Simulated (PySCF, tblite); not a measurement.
# C₄H₆F₂SeSi: geometry, infrared bands and NMR shifts

Aim: predict the infrared bands and NMR shifts of C₄H₆F₂SeSi (`F/C=C1\C[C@@H]([SiH2]F)[Se]1`).

Programs: tblite 0.8.0 and PySCF 2.14.0, with density-fitted response routines of our own. Each step states its level of theory. These are calculated values for one molecule in the gas phase, unless marked as measured. Atoms are numbered from 0 throughout.

## Step 1: The molecule as given

14 atoms, charge 0, multiplicity 1; geometry from: force field or distance geometry start.

Bonds of the start (Å): F0–C1 1.36, C1–C2 1.34, C2–C3 1.49, C3–C4 1.49, C4–Si5 1.86, Si5–F6 1.70, C4–Se7 1.94, Se7–C2 1.92, C1–H8 1.07, C3–H9 1.14, C3–H10 1.10, C4–H11 1.11, Si5–H12 1.47, Si5–H13 1.46.

## Step 2: Optimising the geometry with GFN2-xTB

Job settings and geometry (Å):

```
{"job": {"kind": "relax", "xc": "GFN2-xTB", "basis": "xTB"}, "charge": 0, "multiplicity": 1}
F     -3.102100    -0.362300     1.147700
C     -2.656700    -0.602800    -0.115000
C     -1.323300    -0.664800    -0.259500
C     -0.150400    -0.499400     0.648100
C      0.405800     0.427600    -0.384300
Si     2.222900     0.763000    -0.189000
F      2.467300     1.139600     1.446300
Se    -0.055200    -0.948800    -1.668400
H     -3.321100    -0.758000    -0.939800
H      0.423600    -1.476300     0.720100
H     -0.377900    -0.051600     1.627600
H     -0.115700     1.396900    -0.506600
H      2.490700     1.978100    -0.973800
H      3.091600    -0.341700    -0.575600
```

Run with:

```
$ OMP_NUM_THREADS=1 python probes_run.py task.json out
```

This one command runs all jobs of the session in turn.

Output:

```text
step      E/eV     max force
  0    -706.37596    2.604
  1    -706.75360    2.645
  2    -707.05439    1.494
  3    -707.18038    0.939
  4    -707.27410    0.672
  5    -707.31174    0.589
  6    -707.35980    0.471
  7    -707.38565    0.382
  8    -707.40848    0.347
  9    -707.42390    0.288
 10    -707.43398    0.237
 11    -707.44038    0.234
 12    -707.44717    0.218
 13    -707.45399    0.203
 14    -707.45983    0.172
 15    -707.46447    0.156
 16    -707.46914    0.223
 17    -707.47626    0.394
 18    -707.48834    0.527
 19    -707.50498    0.496
 20    -707.52096    0.368
 21    -707.53502    0.336
 22    -707.54783    0.364
 23    -707.55832    0.447
 24    -707.56737    0.330
 25    -707.57342    0.196
 26    -707.57766    0.178
 27    -707.58177    0.290
 28    -707.58716    0.349
 29    -707.59447    0.271
 30    -707.60353    0.219
 31    -707.61127    0.264
 32    -707.62111    0.336
 33    -707.63145    0.328
 34    -707.64176    0.246
 35    -707.64647    0.458
 36    -707.65486    0.367
 37    -707.65975    0.290
 38    -707.66815    0.189
 39    -707.67159    0.205
 40    -707.67808    0.184
 41    -707.68202    0.160
 42    -707.68692    0.169
 43    -707.69193    0.147
 44    -707.69640    0.151
 45    -707.69919    0.135
 46    -707.70134    0.114
 47    -707.70308    0.106
 48    -707.70468    0.104
 49    -707.70553    0.099
 50    -707.70631    0.066
 51    -707.70675    0.071
 52    -707.70715    0.076
 53    -707.70764    0.061
 54    -707.70832    0.063
 55    -707.70918    0.075
 56    -707.71013    0.082
 57    -707.71120    0.136
 58    -707.71222    0.108
 59    -707.71352    0.093
 60    -707.71455    0.070
 61    -707.71496    0.050
 62    -707.71523    0.062
 63    -707.71554    0.051
 64    -707.71587    0.040
 65    -707.71610    0.043
 66    -707.71627    0.042
 67    -707.71643    0.031
 68    -707.71661    0.035
 69    -707.71683    0.035
 70    -707.71709    0.048
 71    -707.71732    0.052
 72    -707.71748    0.030
 73    -707.71759    0.025
 74    -707.71767    0.023
 75    -707.71775    0.020
 76    -707.71785    0.027
 77    -707.71796    0.032
 78    -707.71808    0.039
 79    -707.71819    0.029
 80    -707.71826    0.026
 81    -707.71830    0.016
 82    -707.71834    0.022
 83    -707.71839    0.023
 84    -707.71844    0.018
 85    -707.71847    0.015
 86    -707.71849    0.012
 87    -707.71850    0.009
```

Relaxation path: (not every step is listed)

```
step  energy from step 0 (eV)  largest force (eV/Å)
   0                   0.0000                2.6043
   1                  -0.3776                2.6449
   2                  -0.6784                1.4939
   3                  -0.8044                0.9394
   4                  -0.8981                0.6722
   5                  -0.9358                0.5890
   6                  -0.9838                0.4706
   7                  -1.0097                0.3815
   8                  -1.0325                0.3471
  15                  -1.0885                0.1558
  22                  -1.1719                0.3638
  29                  -1.2185                0.2711
  36                  -1.2789                0.3673
  43                  -1.3160                0.1472
  50                  -1.3304                0.0664
  57                  -1.3352                0.1357
  64                  -1.3399                0.0395
  71                  -1.3414                0.0520
  78                  -1.3421                0.0386
  82                  -1.3424                0.0220
  83                  -1.3424                0.0232
  84                  -1.3425                0.0183
  85                  -1.3425                0.0146
  86                  -1.3425                0.0116
  87                  -1.3425                0.0091
```

Close pairs (by a distance rule), those that changed most:

```
   bond  before (Å)  after (Å)  change (Å)
 Si5–F6       1.696      1.612      -0.084
 C4–Se7       1.938      2.013      +0.075
  C3–C4       1.495      1.540      +0.045
 C4–Si5       1.858      1.902      +0.044
  C3–H9       1.135      1.092      -0.043
  C1–C2       1.343      1.322      -0.021
Si5–H12       1.471      1.453      -0.018
 C4–H11       1.107      1.092      -0.016
```

The next job starts from the end point, and lists it.

## Step 3: Harmonic vibrations with GFN2-xTB

Job settings and geometry (Å):

```
{"job": {"kind": "ir", "xc": "GFN2-xTB", "basis": "xTB"}, "charge": 0, "multiplicity": 1}
F     -2.737526    -1.803375     0.990513
C     -2.358061    -1.287819    -0.198303
C     -1.360509    -0.424507    -0.281538
C     -0.450871     0.174360     0.744058
C      0.459236     0.966339    -0.213533
Si     2.274832     0.407297    -0.313753
F      2.916323     0.789597     1.114302
Se    -0.622887     0.423525    -1.821583
H     -2.950202    -1.654658    -1.022531
H      0.074779    -0.582122     1.331031
H     -0.988201     0.816131     1.445334
H      0.366613     2.045913    -0.081717
H      3.009587     1.168945    -1.308961
H      2.366209    -1.040100    -0.405485
```

Output:

```text
mode    cm-1     km/mol
  1      25.1      0.16
  2      38.6      3.36
  3      97.8      2.82
  4     150.9      5.05
  5     174.7      7.90
  6     217.7      2.55
  7     258.3      6.21
  8     328.7      6.53
  9     368.3      5.71
 10     407.0      9.86
 11     502.2     69.48
 12     557.6     40.09
 13     600.2     28.65
 14     703.4    110.87
 15     727.1     40.64
 16     737.6     15.51
 17     749.5    194.09
 18     770.9     81.78
 19     819.0    298.76
 20     929.4     15.46
 21    1008.6     71.72
 22    1044.0      3.19
 23    1050.5     51.03
 24    1087.0     23.68
 25    1093.5     67.15
 26    1212.8     10.30
 27    1236.1     12.25
 28    1266.6     20.71
 29    1460.8      7.04
 30    1702.7     10.19
 31    2348.0    308.32
 32    2356.4     96.79
 33    2942.8     13.64
 34    2957.9     20.89
 35    2978.2     12.51
 36    3084.5     15.97
```

Which atoms move in the most intense modes:

```
cm⁻¹  km/mol                                  atoms
 502    69.5  H12 30 %, Si5 21 %, H13 18 %, C4 14 %
 703   110.9                     H13 41 %, H12 30 %
 750   194.1                     H13 44 %, H12 41 %
 771    81.8             C4 32 %, C1 14 %, Si5 12 %
 819   298.8                      F6 51 %, Si5 42 %
1009    71.7     C2 30 %, C3 28 %, F0 13 %, C1 11 %
2348   308.3                     H13 62 %, H12 33 %
2356    96.8                     H12 64 %, H13 35 %
```

## Step 4: Shielding tensors: PBE0/pcSseg-1

Same as in step 3 but for these lines:

```diff
@@ -1,2 +1,2 @@
-{"job": {"kind": "ir", "xc": "GFN2-xTB", "basis": "xTB"}, "charge": 0, "multiplicity": 1}
+{"job": {"kind": "nmr", "xc": "PBE0", "basis": "pcSseg-1"}, "charge": 0, "multiplicity": 1}
 F     -2.737526    -1.803375     0.990513
```

Level: GIAO PBE0/pcSseg-1 NMR shielding, non-relativistic, gas phase.

Output:

```text
coarse grid: 59896 points
cycle   1  E = -3045.6073432746  dE = -9.542e-03  |g| = 9.312e-01  |ddm| = 3.820e+00
cycle   2  E = -3045.5262615254  dE =  8.108e-02  |g| = 1.083e+00  |ddm| = 1.324e+00
cycle   3  E = -3045.6832699487  dE = -1.570e-01  |g| = 1.996e-01  |ddm| = 9.744e-01
cycle   4  E = -3045.6894546378  dE = -6.185e-03  |g| = 3.184e-02  |ddm| = 1.715e-01
cycle   5  E = -3045.6895489546  dE = -9.432e-05  |g| = 1.061e-02  |ddm| = 3.142e-02
cycle   6  E = -3045.6895737948  dE = -2.484e-05  |g| = 3.985e-03  |ddm| = 1.289e-02
cycle   7  E = -3045.6895769913  dE = -3.196e-06  |g| = 1.075e-03  |ddm| = 4.171e-03
final grid: 125272 points
cycle   8  E = -3045.6895207461  dE =  4.607e-07  |g| = 1.809e-03  |ddm| = 2.908e-03
cycle   9  E = -3045.6895189750  dE =  1.771e-06  |g| = 3.248e-03  |ddm| = 4.220e-03
cycle  10  E = -3045.6895215107  dE = -2.536e-06  |g| = 2.374e-04  |ddm| = 2.756e-03
cycle  11  E = -3045.6895215224  dE = -1.165e-08  |g| = 2.166e-05  |ddm| = 2.325e-04
cycle  12  E = -3045.6895215225  dE = -9.049e-11  |g| = 7.167e-06  |ddm| = 3.549e-05
converged SCF energy = -3045.6895215225

GIAO shielding tensors (ppm)
atom      isotropic    diamagn.    paramagn.     s11        s22        s33       span
  0 F      289.798     472.379    -182.581    186.312    262.563    420.520    234.208
  1 C       31.728     244.139    -212.411    -66.396     77.561     84.018    150.414
  2 C       62.775     262.610    -199.834    -20.129     61.756    146.698    166.827
  3 C      151.189     244.946     -93.757    128.208    154.316    171.042     42.834
  4 C      163.372     252.494     -89.122    139.465    154.294    196.356     56.891
  5 Si     351.290     876.250    -524.960    326.877    337.705    389.287     62.410
  6 F      383.656     466.968     -83.311    342.459    386.940    421.570     79.111
  7 Se    1391.089    2997.497   -1606.408    714.888   1185.297   2273.081   1558.193
  8 H       25.289      28.816      -3.528     21.862     24.359     29.646      7.784
  9 H       28.141      30.573      -2.432     23.178     27.952     33.292     10.114
 10 H       27.716      29.381      -1.665     23.770     26.072     33.304      9.535
 11 H       28.033      30.213      -2.181     23.611     26.976     33.511      9.900
 12 H       26.775      27.603      -0.828     22.968     25.290     32.068      9.100
 13 H       26.585      28.464      -1.879     23.082     26.305     30.367      7.285
```

Wall time 34 s (1 thread of Arm Neoverse V2, shared host); peak memory 1 GiB.

The references, computed at this level on geometries of the same kind, shield at (ppm): 1H TMS 31.72, 13C TMS 186.9, 29Si TMS 349.2, 19F CFCl3 170.9, 77Se Me2Se 1758. Their shielding less the atom's gives the shift. The references are single molecules in the gas phase, so shifts against H2O, NH3, PH3, H3PO4 or CFCl3 are not on the usual liquid scales and can be off by tens of ppm.

```
atoms                                   environment  σ (ppm)  δ (ppm)
   C1                                     alkene CH     31.7    155.2
   C2               fully substituted alkene carbon     62.8    124.1
   C3                               allylic sp3 CH2    151.2     35.7
   C4                    sp3 CH bonded to Se and Si    163.4     23.6
   H8                      hydrogen on an alkene CH    25.29     6.43
  H13          hydrogen on a silicon bonded to C, F    26.58     5.13
  H12          hydrogen on a silicon bonded to C, F    26.78     4.94
  H10                hydrogen on an allylic sp3 CH2    27.72     4.00
  H11     hydrogen on an sp3 CH bonded to Se and Si    28.03     3.68
   H9                hydrogen on an allylic sp3 CH2    28.14     3.58
   F0                              vinylic fluorine    289.8   -118.9
   F6                         fluorine bonded to Si    383.7   -212.7
  Si5                   silicon bonded to C, F, 2 H    351.3     -2.1
  Se7  selenium bonded to 2 C, in a 4-membered ring     1391      367
```

The run also stored atomic charges by several schemes (e):

```
atoms  Mulliken    IAO  Hirshfeld  ESP fit
   F0     -0.28  -0.27      -0.09    -0.14
   C1      0.32   0.10       0.01    -0.04
   C2     -0.38  -0.16      -0.06    -0.05
   C3     -0.05  -0.26      -0.07    -0.43
   C4     -0.56  -0.49      -0.12    -0.25
  Si5      0.99   1.09       0.41     0.55
   F6     -0.43  -0.54      -0.21    -0.29
  Se7      0.03   0.17       0.06    -0.05
```

Mayer bond orders: F0–C1 0.95, C1–C2 1.83, C2–C3 0.95, C3–C4 0.98, C4–Si5 0.82, Si5–F6 0.92, C4–Se7 1.01, Se7–C2 1.01.

Ring of atoms C2, C3, C4, Se7: NICS(0) -1.3, NICS(1) 0.2, NICS(1)zz 7.8 ppm (means of both faces).

## Step 5: Outcome

| quantity | value |
| --- | --- |
| strongest single infrared mode (GFN2-xTB) | 2348 cm⁻¹, 308 km/mol |
| zero-point energy (GFN2-xTB) | 54.3 kcal/mol |
| 13C shifts against TMS (PBE0/pcSseg-1) | 155.2, 124.1, 35.7, 23.6 ppm |
| 1H shifts against TMS (PBE0/pcSseg-1) | 6.43, 5.13, 4.94, 4.00, 3.68, 3.58 ppm |
| 19F shifts against CFCl3 (PBE0/pcSseg-1) | -118.9, -212.7 ppm |
| 29Si shifts against TMS (PBE0/pcSseg-1) | -2.1 ppm |
| 77Se shifts against Me2Se (PBE0/pcSseg-1) | 367 ppm |

**Reading.** Over 87 steps the energy fell by 1.343 eV; of the close pairs, Si5–F6 changed most, 1.696 to 1.612 Å. No mode is imaginary among the 36: a minimum at this level. The strongest single mode, at 2348 cm⁻¹, moves mainly H13 and H12. Unscaled tight-binding wavenumbers are off by several per cent, some by more. Its intensities can rank the bands wrongly. The most deshielded hydrogen is H8 (hydrogen on an alkene CH), at 6.43 ppm: olefinic region. At PBE0/pcSseg-1: The widest tensor belongs to Se7: span 1558 ppm, with a paramagnetic part of -1606 ppm. Spin-orbit coupling is left out, which matters for shieldings and couplings at and beside the heavy atoms.
